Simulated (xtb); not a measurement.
# GFN2-xTB run of CoN4H12F2 (trans-CoF2(NH3)4)

Wanted: a structure relaxation of CoN4H12F2 (trans-CoF2(NH3)4). 

The results are computed with xtb 6.7.1.

5 further runs of the same task are left out: 2 that didn't finish, 3 set aside as unsound or not needed.

### 1 The structure to begin with

The species is CoN4H12F2 (19 atoms), meant as a doublet with charge 0. As SMILES, `[NH3]->[Co](<-[NH3])(<-[NH3])(<-[NH3])([F])[F]`. Geometry: a GFN2-xTB relaxation, a rough one for these elements and not checked as a minimum. The run starts from this shape.

Some bond lengths: Co1–F2 1.721 Å, Co1–F3 1.722 Å, Co1–N4 2.342 Å, Co1–N8 2.338 Å, Co1–N12 2.360 Å, Co1–N16 2.358 Å, N4–H5 1.011 Å, N4–H6 1.010 Å, N4–H7 1.010 Å, N8–H9 1.010 Å, N8–H10 1.010 Å, N8–H11 1.011 Å, N12–H13 1.010 Å, N12–H14 1.010 Å, N12–H15 1.011 Å, N16–H17 1.010 Å. Some angles: F2–Co1–F3 180.0°, F2–Co1–N4 89.4°, F2–Co1–N8 89.5°, F2–Co1–N12 90.4°, F2–Co1–N16 90.7°, F3–Co1–N4 90.6°, F3–Co1–N8 90.5°, F3–Co1–N12 89.6°, F3–Co1–N16 89.3°, N4–Co1–N8 178.9°.

### 2 A geometry optimisation at GFN2-xTB

File coord:

```
$coord
     -0.001946417908      0.000888171279      0.001492883638  co
     -0.005858150986     -0.010658055343      3.254335153741  f
      0.002815691926      0.013379260962     -3.252313146787  f
      4.423225248128     -0.046940796936      0.051854084860  n
      4.932544233237      0.712748002425      1.728343513583  h
      5.059288164416      1.030410963975     -1.390498277022  h
      5.161749114893     -1.799945236445     -0.100476738046  h
     -4.420466247986      0.041328310346      0.034941036044  n
     -5.041789300502     -1.020300929208     -1.425458210328  h
     -5.162448313559      1.794049290936     -0.102404258693  h
     -4.942087350166     -0.740526976457      1.697862231193  h
      0.046808516107      4.461038667882     -0.013983973322  n
      1.801683784479      5.202245945744      0.089516326524  h
     -0.983980393093      5.076654747501      1.470509281139  h
     -0.767890210742      4.991938325334     -1.657497681171  h
     -0.050172228609     -4.455161619634     -0.071148188592  n
     -1.798320071978     -5.208822192657      0.061472790834  h
      1.022266244378     -5.099690508960      1.370712844497  h
      0.724558790704     -4.942692062526     -1.747278569351  h
$end
```

Run with:

```
$ xtb coord -u 1 -o vtight -P 1 > coord.out
```

The log of the run:

```text
* xtb version 6.7.1
   ID    Z sym.   atoms
    1   27 co     1
    2    9 f      2, 3
    3    7 n      4, 8, 12, 16
    4    1 h      5-7, 9-11, 13-15, 17-19

           -------------------------------------------------
          |                Calculation Setup                |
           -------------------------------------------------

          program call               : xtb coord -u 1 -o vtight -P 1
          coordinate file            : coord
          omp threads                :                     1

molecular fragmentation (1/2 indicates fragments):
1111112222222222222
# atoms in fragment 1/2:     6    13
 fragment masses (1/2) :      112.95       52.10
CMA distance (Bohr)    :   2.019
constraining FC (au)   :  0.0500

           -------------------------------------------------
          |                 G F N 2 - x T B                 |
           -------------------------------------------------

      * Hamiltonian:
        H0-scaling (s, p, d)           1.850000    2.230000    2.230000
        zeta-weighting                 0.500000
      * Dispersion:
        s8                             2.700000
        a1                             0.520000
        a2                             5.000000
        s9                             5.000000
      * Repulsion:
        kExp                           1.500000    1.000000
        rExp                           1.000000
      * Coulomb:
        alpha                          2.000000
        third order                    shell-resolved
        anisotropic                    true
        a3                             3.000000
        a5                             4.000000
        cn-shift                       1.200000
        cn-exp                         4.000000
        max-rad                        5.000000

          ...................................................
          :                      SETUP                      :
          :.................................................:
          :  # basis functions                  46          :
          :  # atomic orbitals                  45          :
          :  # shells                           27          :
          :  # electrons                        55          :
          :  max. iterations                   250          :
          :  Hamiltonian                  GFN2-xTB          :
          :  restarted?                      false          :
          :  GBSA solvation                  false          :
          :  PC potential                    false          :
          :  electronic temp.          300.0000000     K    :
          :  accuracy                    1.0000000          :
          :  -> integral cutoff          0.2500000E+02      :
          :  -> integral neglect         0.1000000E-07      :
          :  -> SCF convergence          0.1000000E-05 Eh   :
          :  -> wf. convergence          0.1000000E-03 e    :
          :  Broyden damping             0.4000000          :
          :  net charge                          0          :
          :  unpaired electrons                  1          :
          ...................................................

 iter      E             dE          RMSdq      gap      omega  full diag
   1    -30.7727350 -0.307727E+02  0.786E+00    1.05       0.0  T
   2    -31.2065961 -0.433861E+00  0.326E+00    1.40       1.0  T
   3    -31.2190854 -0.124893E-01  0.216E+00    1.45       1.0  T
[... 6 lines of this table left out ...]
  10    -31.2208420 -0.611990E-10  0.235E-04    1.47      97.8  T

   *** convergence criteria satisfied after 10 iterations ***

         #    Occupation            Energy/Eh            Energy/eV
      -------------------------------------------------------------
         1        2.0000           -0.6665321             -18.1373
       ...           ...                  ...                  ...
        22        2.0000           -0.3527270              -9.5982
        23        2.0000           -0.3527051              -9.5976
        24        2.0000           -0.3526779              -9.5969
[... 8 lines of this table left out ...]
        33                          0.0857328               2.3329
       ...                                ...                  ...
        45                          1.1035922              30.0303
      -------------------------------------------------------------
                  HL-Gap            0.0539715 Eh            1.4686 eV
             Fermi-level           -0.2466809 Eh           -6.7125 eV

 SCC (total)                   0 d,  0 h,  0 min,  0.027 sec
 SCC setup                      ...        0 min,  0.000 sec (  0.774%)
 Dispersion                     ...        0 min,  0.000 sec (  0.598%)
 classical contributions        ...        0 min,  0.000 sec (  0.192%)
 integral evaluation            ...        0 min,  0.004 sec ( 15.110%)
 iterations                     ...        0 min,  0.012 sec ( 44.404%)
 molecular gradient             ...        0 min,  0.010 sec ( 37.644%)
 printout                       ...        0 min,  0.000 sec (  1.174%)

[... 3 lines left out ...]
         :: total energy             -30.987317091793 Eh    ::
[... 39 lines left out ...]
          :   energy convergence         0.1000000E-06 Eh   :
          :   grad. convergence          0.2000000E-03 Eh/α :
[... 26 lines left out ...]
 * total energy  :   -30.9873171 Eh     change       -0.7569412E-10 Eh
[... 16 lines left out ...]
 * total energy  :   -30.9873189 Eh     change       -0.1790463E-05 Eh
[... 16 lines left out ...]
 * total energy  :   -30.9873198 Eh     change       -0.8812614E-06 Eh
[... 16 lines left out ...]
 * total energy  :   -30.9873202 Eh     change       -0.4024970E-06 Eh
[... 15 lines left out ...]
 * total energy  :   -30.9873207 Eh     change       -0.5664368E-06 Eh
[... 15 lines left out ...]
 * total energy  :   -30.9873213 Eh     change       -0.5903939E-06 Eh
[... 15 lines left out ...]
 * total energy  :   -30.9873218 Eh     change       -0.4674802E-06 Eh
[... 16 lines left out ...]
 * total energy  :   -30.9873224 Eh     change       -0.6251057E-06 Eh
[... 16 lines left out ...]
 * total energy  :   -30.9873229 Eh     change       -0.5285568E-06 Eh
[... 16 lines left out ...]
 * total energy  :   -30.9873232 Eh     change       -0.2840118E-06 Eh
[... 15 lines left out ...]
 * total energy  :   -30.9873234 Eh     change       -0.1395650E-06 Eh
[... 15 lines left out ...]
 * total energy  :   -30.9873234 Eh     change       -0.7222618E-07 Eh
[... 4 lines left out ...]
   *** GEOMETRY OPTIMIZATION CONVERGED AFTER 12 ITERATIONS ***
[... 2 lines left out ...]
 total energy gain   :        -0.0000063 Eh       -0.0040 kcal/mol
[... 15 lines left out ...]
 final structure:
[... 44 lines left out ...]
          |                Final Singlepoint                |
[... 18 lines left out ...]
          :  -> SCF convergence          0.1000000E-05 Eh   :
          :  -> wf. convergence          0.1000000E-03 e    :
[... 10 lines left out ...]
   *** convergence criteria satisfied after 3 iterations ***
[... 25 lines left out ...]
         :::::::::::::::::::::::::::::::::::::::::::::::::::::
         ::                     SUMMARY                     ::
         :::::::::::::::::::::::::::::::::::::::::::::::::::::
         :: total energy             -30.987323439922 Eh    ::
         :: gradient norm              0.000030316206 Eh/a0 ::
         :: HOMO-LUMO gap              1.471062159516 eV    ::
         ::.................................................::
         :: SCC energy               -31.220776643396 Eh    ::
         :: -> isotropic ES            0.126547982935 Eh    ::
         :: -> anisotropic ES          0.019219324773 Eh    ::
         :: -> anisotropic XC          0.011778630178 Eh    ::
         :: -> dispersion             -0.010729849525 Eh    ::
         :: repulsion energy           0.233453203474 Eh    ::
         :: add. restraining           0.000000000000 Eh    ::
         :: total charge               0.000000000000 e     ::
         :::::::::::::::::::::::::::::::::::::::::::::::::::::

           -------------------------------------------------
          |                Property Printout                |
           -------------------------------------------------

    * Orbital Energies and Occupations

         #    Occupation            Energy/Eh            Energy/eV
      -------------------------------------------------------------
         1        2.0000           -0.6665697             -18.1383
       ...           ...                  ...                  ...
        16        2.0000           -0.4037597             -10.9869
        17        2.0000           -0.4037528             -10.9867
        18        2.0000           -0.3821984             -10.4001
[... 20 lines of this table left out ...]
        39                          0.2354176               6.4060
       ...                                ...                  ...
        45                          1.1039706              30.0406
      -------------------------------------------------------------
                  HL-Gap            0.0540605 Eh            1.4711 eV
             Fermi-level           -0.2465029 Eh           -6.7077 eV

     #   Z          covCN         q      C6AA      α(0)
     1  27 co       2.611     0.132   140.414    24.280
     2   9 f        0.695    -0.471    14.462     4.490
     3   9 f        0.695    -0.471    14.465     4.490
[... 15 lines of this table left out ...]
    19   1 h        0.860     0.180     1.216     1.728

 Mol. C6AA /au·bohr⁶  :       2870.337663
 Mol. C8AA /au·bohr⁸  :      81655.358902
 Mol. α(0) /au        :         85.816346

Wiberg/Mayer (AO) data.
largest (>0.10) Wiberg bond orders for each atom

 ---------------------------------------------------------------------------
     #   Z sym  total        # sym  WBO       # sym  WBO       # sym  WBO
 ---------------------------------------------------------------------------
     1  27 co   2.961 --     2 f    0.811     3 f    0.811    16 n    0.319
                             4 n    0.319    12 n    0.319     8 n    0.319
     2   9 f    0.871 --     1 co   0.811
     3   9 f    0.871 --     1 co   0.811
     4   7 n    3.249 --     7 h    0.966     6 h    0.963     5 h    0.962
                             1 co   0.319
     5   1 h    0.968 --     4 n    0.962
     6   1 h    0.969 --     4 n    0.963
     7   1 h    0.972 --     4 n    0.966
     8   7 n    3.248 --    10 h    0.966     9 h    0.963    11 h    0.962
                             1 co   0.319
     9   1 h    0.969 --     8 n    0.963
    10   1 h    0.972 --     8 n    0.966
    11   1 h    0.968 --     8 n    0.962
    12   7 n    3.249 --    13 h    0.966    14 h    0.963    15 h    0.962
                             1 co   0.319
    13   1 h    0.972 --    12 n    0.966
    14   1 h    0.969 --    12 n    0.963
    15   1 h    0.968 --    12 n    0.962
    16   7 n    3.249 --    17 h    0.966    18 h    0.963    19 h    0.962
                             1 co   0.319
    17   1 h    0.972 --    16 n    0.966
    18   1 h    0.969 --    16 n    0.963
    19   1 h    0.968 --    16 n    0.962
 ---------------------------------------------------------------------------

Topologies differ in total number of bonds
Writing topology from bond orders to xtbtopo.mol

molecular dipole:
                 x           y           z       tot (Debye)
 q only:       -0.001       0.002      -0.002
   full:       -0.002       0.002      -0.003       0.010
molecular quadrupole (traceless):
                xx          xy          yy          xz          yz          zz
 q only:       11.159       0.006      11.158       0.060       0.228     -22.317
  q+dip:       13.744       0.008      13.743       0.074       0.281     -27.487
   full:       13.663       0.007      13.662       0.073       0.280     -27.324

           -------------------------------------------------
          |                Geometry Summary                 |
           -------------------------------------------------

      molecular mass/u    :      165.0521024
   center of mass at/Å    :        0.0004610      -0.0005414       0.0002987
  moments of inertia/u·Å² :        0.3189606E+03   0.3190481E+03   0.4019004E+03
rotational constants/cm⁻¹ :        0.5285177E-01   0.5283728E-01   0.4194480E-01

 * 14 selected distances

     #   Z          #   Z                                           value/Å
     1  27 co       2   9 f                                       1.7205526
     1  27 co       3   9 f                                       1.7206675 (max)
     4   7 n        5   1 h                                       1.0105596
     4   7 n        6   1 h                                       1.0103483
     4   7 n        7   1 h                                       1.0098454
     8   7 n        9   1 h                                       1.0103408
     8   7 n       10   1 h                                       1.0098406 (min)
     8   7 n       11   1 h                                       1.0105497
    12   7 n       13   1 h                                       1.0098550
    12   7 n       14   1 h                                       1.0103505
    12   7 n       15   1 h                                       1.0105567
    16   7 n       17   1 h                                       1.0098495
    16   7 n       18   1 h                                       1.0103446
    16   7 n       19   1 h                                       1.0105654

 * 2 distinct bonds (by element types)

   Z      Z             #   av. dist./Å        max./Å        min./Å
   1 H    7 N          12     1.0102505     1.0105654     1.0098406
   9 F   27 Co          2     1.7206100     1.7206675     1.7205526

optimized geometry written to: xtbopt.coord

           -------------------------------------------------
          | TOTAL ENERGY              -30.987323439922 Eh   |
          | GRADIENT NORM               0.000030316206 Eh/α |
          | HOMO-LUMO GAP               1.471062159516 eV   |
           -------------------------------------------------

------------------------------------------------------------------------
------------------------------------------------------------------------
 total:
 * wall-time:     0 d,  0 h,  0 min,  0.312 sec
 *  cpu-time:     0 d,  0 h,  0 min,  0.307 sec
 * ratio c/w:     0.984 speedup
 SCF:
 * wall-time:     0 d,  0 h,  0 min,  0.027 sec
 *  cpu-time:     0 d,  0 h,  0 min,  0.026 sec
 * ratio c/w:     0.977 speedup
 ANC optimizer:
 * wall-time:     0 d,  0 h,  0 min,  0.262 sec
 *  cpu-time:     0 d,  0 h,  0 min,  0.258 sec
 * ratio c/w:     0.985 speedup
```

Standard error:

```text
normal termination of xtb
```

Wall time 0.36 s (1 thread of Intel Xeon at 2.50GHz (Skylake/Cascade Lake), shared host).

Steps, from the record of the run:

```csv
step,energy from the first frame kept (eV)
0,0.0000
1,0.0000
2,-0.0001
3,-0.0001
4,-0.0001
5,-0.0001
6,-0.0001
7,-0.0001
8,-0.0002
9,-0.0002
10,-0.0002
11,-0.0002
```

After the run. Some bond lengths: Co1–F2 1.721 Å, Co1–F3 1.721 Å, Co1–N4 2.350 Å, Co1–N8 2.350 Å, Co1–N12 2.350 Å, Co1–N16 2.350 Å, N4–H5 1.011 Å, N4–H6 1.010 Å, N4–H7 1.010 Å, N8–H9 1.010 Å, N8–H10 1.010 Å, N8–H11 1.011 Å, N12–H13 1.010 Å, N12–H14 1.010 Å, N12–H15 1.011 Å, N16–H17 1.010 Å. Some angles: F2–Co1–F3 180.0°, F2–Co1–N4 89.7°, F2–Co1–N8 89.7°, F2–Co1–N12 90.3°, F2–Co1–N16 90.3°, F3–Co1–N4 90.3°, F3–Co1–N8 90.3°, F3–Co1–N12 89.7°, F3–Co1–N16 89.7°, N4–Co1–N8 179.4°.

### 3 Outcome

At GFN2-xTB:

| quantity | value |
| --- | --- |
| total energy at the end | -30.98732 Eh |
| dipole moment | 0.01 D |
| HOMO energy (partly filled) | -7.08 eV |
| LUMO energy | -5.61 eV |
| dispersion energy | -28.17 kJ/mol |
| mean polarisability (D4 model) | 85.8 bohr³ |

**Reading.** At the final geometry: Some bond lengths: Co1–F2 1.721 Å, Co1–F3 1.721 Å, Co1–N4 2.350 Å, Co1–N8 2.350 Å, Co1–N12 2.350 Å, Co1–N16 2.350 Å, N4–H5 1.011 Å, N4–H6 1.010 Å, N4–H7 1.010 Å, N8–H9 1.010 Å, N8–H10 1.010 Å, N8–H11 1.011 Å, N12–H13 1.010 Å, N12–H14 1.010 Å, N12–H15 1.011 Å, N16–H17 1.010 Å. Some angles: F2–Co1–F3 180.0°, F2–Co1–N4 89.7°, F2–Co1–N8 89.7°, F2–Co1–N12 90.3°, F2–Co1–N16 90.3°, F3–Co1–N4 90.3°, F3–Co1–N8 90.3°, F3–Co1–N12 89.7°, F3–Co1–N16 89.7°, N4–Co1–N8 179.4°. The optimisation took 12 steps and changed the energy by -0.000 eV. Mulliken charges run from -0.47 on F3 to +0.18 on H19.
